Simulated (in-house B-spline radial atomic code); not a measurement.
**N³⁺: excited configurations**

How much energy does it take to promote electrons of N³⁺ to other shells? Each configuration is solved by itself and compared with the reference.

Program: in-house B-spline radial atomic code version 1. Level of theory: scalar-relativistic (spin-free one-electron X2C) HSE06, spin-polarised, spherical density, exact exchange averaged over the configuration, Fermi nucleus, basis-set limit. These are calculated values, not measurements, unless marked.

## (1) The system

| Item | Value |
| --- | --- |
| element | nitrogen (Z = 7) |
| charge | +3 |
| electrons | 4 |
| configuration | [He] 2s2 |
| Hamiltonian | scalar-relativistic (X2C) |
| nucleus | Fermi, rms radius 2.558 fm |

Outer shells as boxes (Hund's rule):

[He] 2s2
```
[He] core
2s [↑↓]
```

Where spins are not typed, each open shell is filled with up spins first.

## (2) Reference run

Settings, as recorded:

```ini
Z = 7
electrons = 4.0
configuration = [He] 2s2
hamiltonian = x2c
method = hse06
spin_polarised = True
nucleus = fermi
rms_radius = 2.5582
mass_number = 14
atomic_mass = 14.00307400425
speed_of_light = 137.035999084
exact_exchange = averaged over the configuration
```

Started as:

```
$ python run_scf.py task.json out
```

The settings of every run stand in task.json; they run in order.

Results of the run (chosen fields of its result record, rounded):

```text
{
  "status": "converged",
  "scf [iteration, energy, orbital gradient]": [
    [1, -50.7173235286, 0.261],
    [2, -51.1749985234, 0.0164],
    [3, -51.1771858997, 0.00758],
    [4, -51.1776538991, 0.0035],
    [5, -51.1777809039, 0.000276],
    [6, -51.1777816277, 4.86e-06],
    [7, -51.1777816278, 4.78e-08]
  ],
  "energy [hartree]": {"total": -51.1777816278, "kinetic": 51.1513132094, "nuclear": -111.589030366, "coulomb": 14.4622475146, "exact_exchange": -1.22214952009, "xc": -3.98016246524},
  "orbitals [hartree, bohr; up spins, the down spins are equal]": [
    ["name", "occ", "eps", "<r>", "<r^2>", "<1/r>", "r_max"],
    ["1s up", 1.0, -16.948039, 0.2283, 0.070333, 6.6695, 0.14807],
    ["2s up", 1.0, -2.5635104, 1.106, 1.4366, 1.3093, 0.92194]
  ],
  "sum_r [bohr^k]": {"-1": 15.95756, "1": 2.668572, "2": 3.013897}
}
```

Run time: 0.34 s. Hardware: 1 thread, shared host.

## (3) Run with [He] 2s1 2p1

Changes to the settings of step 2:

```diff
@@ -2,3 +2,3 @@
 electrons = 4.0
-configuration = [He] 2s2
+configuration = [He] 2s1 2p1
 hamiltonian = x2c
```

From the record:

```text
{
  "status": "converged",
  "scf [iteration, energy, orbital gradient]": [
    [1, -50.3714262931, 0.297],
    [2, -50.8997936623, 0.0209],
    [3, -50.9037387654, 0.00948],
    [4, -50.9045447146, 0.00429],
    [5, -50.9047532216, 0.000426],
    [6, -50.9047551798, 1.71e-05],
    [7, -50.9047551803, 3.29e-07],
    [8, -50.9047551803, 1.05e-08]
  ],
  "energy [hartree]": {"total": -50.9047551803, "kinetic": 50.8941376098, "nuclear": -111.164461611, "coulomb": 14.5958727665, "exact_exchange": -1.16857442121, "xc": -4.06172952395},
  "orbitals [hartree, bohr; first row names the columns]": [
    ["name", "occ", "eps", "<r>"],
    ["1s up", 1.0, -16.909727, 0.22867],
    ["1s down", 1.0, -16.812302, 0.22828],
    ["2s up", 1.0, -2.6388793, 1.0985],
    ["2p up", 1.0, -2.2379527, 1.0287]
  ],
  "sum_r [bohr^k]": {"-1": 15.89636, "1": 2.584053, "2": 2.844512},
  "energy_minus_base [hartree]": 0.273026448
}
```

It took 0.27 s on 1 thread, shared host.

energy_minus_base is the energy less that of the reference run.

## (4) [He] 2s1 3p1

Changes to the settings of step 3:

```diff
@@ -2,3 +2,3 @@
 electrons = 4.0
-configuration = [He] 2s1 2p1
+configuration = [He] 2s1 3p1
 hamiltonian = x2c
```

From the record:

```text
{
  "status": "converged",
  "scf [iteration, energy, orbital gradient]": [
    [1, -48.8933822421, 0.299],
    [2, -49.3913046072, 0.0176],
    [3, -49.3932903176, 0.00822],
    [4, -49.3937333985, 0.00383],
    [5, -49.3938676551, 0.00041],
    [6, -49.3938684723, 5.37e-05],
    [7, -49.393868483, 9.3e-07],
    [8, -49.393868483, 4.47e-08]
  ],
  "energy [hartree]": {"total": -49.3938684831, "kinetic": 49.3913336573, "nuclear": -106.537665385, "coulomb": 12.6335842236, "exact_exchange": -1.12602933114, "xc": -3.75509164776},
  "orbitals [hartree, bohr; first row names the columns]": [
    ["name", "occ", "eps", "<r>"],
    ["1s up", 1.0, -17.559665, 0.22788],
    ["1s down", 1.0, -17.48476, 0.22796],
    ["2s up", 1.0, -2.9482519, 1.0595],
    ["3p up", 1.0, -0.91859993, 2.7399]
  ],
  "sum_r [bohr^k]": {"-1": 15.23548, "1": 4.255291, "2": 10.06375},
  "energy_minus_base [hartree]": 1.78391314
}
```

It took 0.3 s on 1 thread, shared host.

## (5) Configuration [He] 2s1 3d1

Changes to the settings of step 4:

```diff
@@ -2,3 +2,3 @@
 electrons = 4.0
-configuration = [He] 2s1 3p1
+configuration = [He] 2s1 3d1
 hamiltonian = x2c
```

From the record:

```text
{
  "status": "converged",
  "scf [iteration, energy, orbital gradient]": [
    [1, -48.8215273421, 0.3],
    [2, -49.3139695341, 0.017],
    [3, -49.3160585081, 0.00875],
    [4, -49.3165215854, 0.00479],
    [5, -49.3166584851, 0.000447],
    [6, -49.316659353, 5.57e-05],
    [7, -49.3166593583, 1.36e-06],
    [8, -49.3166593583, 5.67e-07],
    [9, -49.3166593583, 3.75e-07],
    [10, -49.3166593583, 2.36e-07]
  ],
  "energy [hartree]": {"total": -49.3166593583, "kinetic": 49.3134831653, "nuclear": -106.408954765, "coulomb": 12.6632870041, "exact_exchange": -1.12522649181, "xc": -3.75924827113},
  "orbitals [hartree, bohr; first row names the columns]": [
    ["name", "occ", "eps", "<r>"],
    ["1s up", 1.0, -17.561997, 0.22758],
    ["1s down", 1.0, -17.499207, 0.22782],
    ["2s up", 1.0, -2.922369, 1.0652],
    ["3d up", 1.0, -0.82155984, 2.4287]
  ],
  "sum_r [bohr^k]": {"-1": 15.2171, "1": 3.94929, "2": 8.278665},
  "energy_minus_base [hartree]": 1.86112227
}
```

Wall time 0.37 s (1 thread, shared host).

## (6) Configuration [He] 2s1 3s1

Changes to the settings of step 5:

```diff
@@ -2,3 +2,3 @@
 electrons = 4.0
-configuration = [He] 2s1 3d1
+configuration = [He] 2s1 3s1
 hamiltonian = x2c
```

From the record:

```text
{
  "status": "converged",
  "scf [iteration, energy, orbital gradient]": [
    [1, -49.0137567895, 0.298],
    [2, -49.502251446, 0.017],
    [3, -49.5038053991, 0.00845],
    [4, -49.5041641468, 0.00436],
    [5, -49.5042719026, 0.000311],
    [6, -49.5042724192, 5.75e-05],
    [7, -49.5042724235, 2.74e-06],
    [8, -49.5042724235, 8.3e-08]
  ],
  "energy [hartree]": {"total": -49.5042724235, "kinetic": 49.5020319774, "nuclear": -106.732634796, "coulomb": 12.6513841398, "exact_exchange": -1.16090485536, "xc": -3.76414888901},
  "orbitals [hartree, bohr; first row names the columns]": [
    ["name", "occ", "eps", "<r>"],
    ["1s up", 1.0, -17.566116, 0.22772],
    ["1s down", 1.0, -17.490316, 0.22802],
    ["2s up", 1.0, -2.9557973, 1.0547],
    ["3s up", 1.0, -1.0291789, 2.7012]
  ],
  "sum_r [bohr^k]": {"-1": 15.26347, "1": 4.211565, "2": 9.681767},
  "energy_minus_base [hartree]": 1.6735092
}
```

Wall time 0.17 s (1 thread, shared host).

## (7) Energies above the reference

| net move | configuration | 2|M_S|+1 | energy above the reference (eV) | largest <r> (bohr) |
| --- | --- | --- | --- | --- |
| 2s → 2p | [He] 2s1 2p1 | 3 | 7.429 | 1.10 |
| 2s → 3s | [He] 2s1 3s1 | 3 | 45.539 | 2.70 |
| 2s → 3p | [He] 2s1 3p1 | 3 | 48.543 | 2.74 |
| 2s → 3d | [He] 2s1 3d1 | 3 | 50.644 | 2.43 |

At the bottom stands 2s → 2p (7.429 eV), at the top 2s → 3d (50.644 eV). The reference has 2|M_S|+1 = 1; 4 of the configurations differ from it in spin. These are spherical averages at the typed spins, not spectroscopic levels.
